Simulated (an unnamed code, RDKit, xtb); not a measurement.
# Isomers of C3H10BPS, a sample narrowed down

A sample of isomers of C3H10BPS is drawn. Aim: find which of them has the lowest free energy at 298.15 K, then its properties. The sample is small against all isomers, and the most stable one of this formula need not be in it.

The funnel: GFN2-xTB relaxations, single points with a density functional, relaxations at B3LYP/def2-SVP, harmonic vibrations (at GFN2-xTB), and a last energy at a higher level. All values are calculated.

1 further run of the same task is left out (set aside as unsound or not needed).

## 1. Drawing up candidates

Isomers were taken from a list of plausible structures; this is a sample, not all of them. That gives 6 candidates.

| label | SMILES | spin |
| --- | --- | --- |
| c081 | C=C[S@+](C)[BH2-]P | singlet |
| c107 | CCSCBP | singlet |
| c368 | CS[C@H](C)BP | singlet |
| c611 | CSCB(C)P | singlet |
| c655 | P[BH2-][S+]1CCC1 | singlet |
| c732 | CCB(P)SC | singlet |

Candidates are built by distance geometry, with a force field where one applies, in up to four conformers (letters a to d).

**Question.** With final energies at CCSD(T)/def2-SVP + MP2/def2-TZVPP - MP2/def2-SVP, which structure will this search put lowest in free energy, and by what margin?

| quantity | value |
| --- | --- |
| lowest structure found | CCB(P)SC, singlet |
| next finalist | CSCB(C)P, singlet, 17.0 kcal/mol higher in G |
| share at equilibrium, among the finalists | 100.0 % |

The search ends on `CCB(P)SC`. Among the finalists first place is clear (17.0 kcal/mol); structures outside the list aren't covered. B3LYP/def2-SVP, HF/def2-SVP and MP2/def2-SVP already put its bonding pattern lowest among the structures in one piece. 2 minima inside the window were never screened. The search is not exhaustive (a finite list of starts, one conformer a finalist), so a lower isomer can't be ruled out. Only 6 drawn patterns were tried, so whole families of isomers are missing, and the result ranks this sample alone. The lowest isomer need not be the one that is made and kept in a bottle, which depends on barriers.
